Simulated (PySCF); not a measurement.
**CH2FI (fluoroiodomethane) at 3 levels**

Aim: a comparison of 3 runs (HF/def2-SVP, CAM-B3LYP/STO-3G, TPSS/def2-SVP) of CH2FI (fluoroiodomethane). The job is set up through a Python script.

The results are computed with PySCF 2.14.0.

## Step 1: The molecule

CH2FI has 5 atoms, charge 0, and is taken as a singlet. SMILES: `FCI`. The shape is that of a PBE0-D4/def2-TZVP optimisation.

Bond lengths: F1–C2 1.353 Å, C2–I3 2.142 Å, C2–H4 1.088 Å, C2–H5 1.088 Å. Angles: F1–C2–I3 111.0°, F1–C2–H4 109.9°, F1–C2–H5 109.9°, I3–C2–H4 106.6°, I3–C2–H5 106.6°, H4–C2–H5 112.7°.

## Step 2: Energy and gradient at HF/def2-SVP (core potential) (run 1)

Input file job.py:

```python
from pyscf import gto

mol = gto.M(
    atom='''
F        1.196300       0.710900      -0.175500
C        0.160600      -0.114100       0.103400
I       -1.632300       0.547900      -0.864200
H        0.368100      -1.112000      -0.277200
H       -0.042700      -0.106200       1.172200
''',
    basis='def2-svp',
    max_memory=1860,
    verbose=3,
    ecp={'I': 'def2-svp'},
)

mf = mol.RHF()
mf.conv_tol = 1e-10
mf.kernel()
if not mf.converged:
    mf = mf.newton().run(mf.mo_coeff, mf.mo_occ)

e_tot = mf.e_tot
print(f'total energy: {e_tot:.8f} hartree')
grad = mf.nuc_grad_method().kernel()
mf.analyze()
```

The run is started by

```sh
OMP_NUM_THREADS=1 python job.py
```

Output:

```text
converged SCF energy = -434.989846534462
total energy: -434.98984653 hartree
[... 16 lines left out ...]
MO #8   energy= -2.28622440589599  occ= 2
[... 7 lines left out ...]
MO #16  energy= -0.727352474529682 occ= 2
[... 7 lines left out ...]
MO #24  energy= 0.228946735029634  occ= 0
[... 7 lines left out ...]
MO #32  energy= 0.612625708125766  occ= 0
[... 7 lines left out ...]
MO #40  energy= 1.03934486484376   occ= 0
[... 7 lines left out ...]
MO #48  energy= 2.07174944899558   occ= 0
[... 7 lines left out ...]
MO #56  energy= 3.46228615202596   occ= 0
[... 7 lines left out ...]
MO #64  energy= 56.4293931395825   occ= 0
[... 6 lines left out ...]
Dipole moment(X, Y, Z, Debye): -0.18620, -1.60184,  1.05876
```

Wall time 9.3 s (1 thread of Intel Xeon at 2.50GHz (Skylake/Cascade Lake), shared host); peak memory 0.14 GiB.

## Step 3: Energy and forces at CAM-B3LYP/STO-3G (run 2)

Input file start.xyz:

```xyz
5

F      1.196300     0.710900    -0.175500
C      0.160600    -0.114100     0.103400
I     -1.632300     0.547900    -0.864200
H      0.368100    -1.112000    -0.277200
H     -0.042700    -0.106200     1.172200
```

Input file input.py:

```python
from pyscf import gto, dft

system = gto.Mole()
system.atom = 'start.xyz'
system.basis = 'sto-3g'
system.spin = 0
system.max_memory = 1860
system.verbose = 4
system.build()

mf = dft.RKS(system)
mf.xc = 'cam-b3lyp'
mf.conv_tol = 1e-10
mf.grids.level = 5
mf.kernel()
if not mf.converged:
    mf = mf.newton().run(mf.mo_coeff, mf.mo_occ)

e_tot = mf.e_tot
print(f'total energy: {e_tot:.8f} hartree')
grad = mf.nuc_grad_method().kernel()
mf.analyze()
```

The run is started by

```sh
OMP_NUM_THREADS=1 python input.py
```

Output:

```text
PySCF version 2.14.0

[... 88 lines left out ...]
One-electron Energy =               -10066.544927871580512
[... 7 lines left out ...]
MO #3   energy= -164.661687174092  occ= 2
[... 5 lines left out ...]
MO #9   energy= -30.7545509838198  occ= 2
[... 5 lines left out ...]
MO #15  energy= -22.0919394743336  occ= 2
[... 5 lines left out ...]
MO #21  energy= -1.64236873995356  occ= 2
[... 5 lines left out ...]
MO #27  energy= -0.758685447417491 occ= 2
[... 5 lines left out ...]
MO #33  energy= -0.270448449574892 occ= 2
[... 5 lines left out ...]
MO #39  energy= 0.490560279851029  occ= 0
[... 47 lines left out ...]
Dipole moment(X, Y, Z, Debye):  1.00308, -1.06890,  1.02606
```

Wall time 26 s (1 thread of Intel Xeon at 2.50GHz (Skylake/Cascade Lake), shared host); peak memory 0.43 GiB.

## Step 4: Energy and gradient at TPSS/def2-SVP (core potential) (run 3)

Input file run.py:

```python
# FCI
from pyscf import gto, dft

mol = gto.M(
    atom=[
    ('F', (1.196300, 0.710900, -0.175500)),
    ('C', (0.160600, -0.114100, 0.103400)),
    ('I', (-1.632300, 0.547900, -0.864200)),
    ('H', (0.368100, -1.112000, -0.277200)),
    ('H', (-0.042700, -0.106200, 1.172200)),
],
    verbose=3,
    spin=0,
    max_memory=1860,
    ecp={'I': 'def2-svp'},
    basis='def2-svp',
)

myscf = dft.RKS(mol, xc='tpss')
myscf.grids.level = 5
myscf.conv_tol = 1e-10
myscf.kernel()
if not myscf.converged:
    myscf = myscf.newton().run(myscf.mo_coeff, myscf.mo_occ)

etot = myscf.e_tot
print(f'total energy: {etot:.8f} hartree')
grad = myscf.nuc_grad_method().kernel()
myscf.analyze()
```

The run is started by

```sh
OMP_NUM_THREADS=1 python run.py
```

Output:

```text
converged SCF energy = -436.630325702497
total energy: -436.63032570 hartree
[... 16 lines left out ...]
MO #8   energy= -1.81676572968088  occ= 2
[... 7 lines left out ...]
MO #16  energy= -0.474791388728598 occ= 2
[... 7 lines left out ...]
MO #24  energy= 0.0801422451749157 occ= 0
[... 7 lines left out ...]
MO #32  energy= 0.394662517030191  occ= 0
[... 7 lines left out ...]
MO #40  energy= 0.800941899813147  occ= 0
[... 7 lines left out ...]
MO #48  energy= 1.74609952158361   occ= 0
[... 7 lines left out ...]
MO #56  energy= 3.03438921828462   occ= 0
[... 7 lines left out ...]
MO #64  energy= 55.7394713455477   occ= 0
[... 6 lines left out ...]
Dipole moment(X, Y, Z, Debye):  0.13549, -1.30520,  0.94411
```

It took 41 s on 1 thread of Intel Xeon at 2.50GHz (Skylake/Cascade Lake), shared host; peak memory 0.67 GiB.

## Step 5: Overview of the runs

| run | level | core potential | integration grid | energy (Eh) | dipole moment (D) | HOMO energy (eV) | LUMO energy (eV) | wall time |
| --- | --- | --- | --- | --- | --- | --- | --- | --- |
| 1 | HF/def2-SVP (core potential) | def2-svp | – | -434.989847 | 1.93 | -10.16 | 2.67 | 9.3 s |
| 2 | CAM-B3LYP/STO-3G | – | 5 | -6990.210986 | 1.79 | -6.24 | 4.42 | 26 s |
| 3 | TPSS/def2-SVP (core potential) | def2-svp | 5 | -436.630326 | 1.62 | -6.38 | -1.68 | 41 s |

## Step 6: Results

```
                       quantity          value
            run 3: total energy  -436.63033 Eh
           run 3: dipole moment         1.62 D
             run 3: HOMO energy       -6.38 eV
             run 3: LUMO energy       -1.68 eV
           run 3: HOMO–LUMO gap        4.70 eV
run 3: largest force on an atom     0.713 eV/Å
```

The dipole moment (its size) runs from 1.62 D (TPSS/def2-SVP) to 1.93 D (HF/def2-SVP). The HOMO–LUMO gap runs from 4.70 eV (TPSS/def2-SVP) to 12.83 eV (HF/def2-SVP). Exact exchange widens orbital gaps. Totals of different functionals can't be ranked against each other. Some runs of one species differ in core potentials or relativity; totals across that change don't compare. In run 2 the basis is minimal, so the values are rough. In run 2 relativity is left out where basis or elements ask for it. All runs together took 77 s, the longest 41 s.
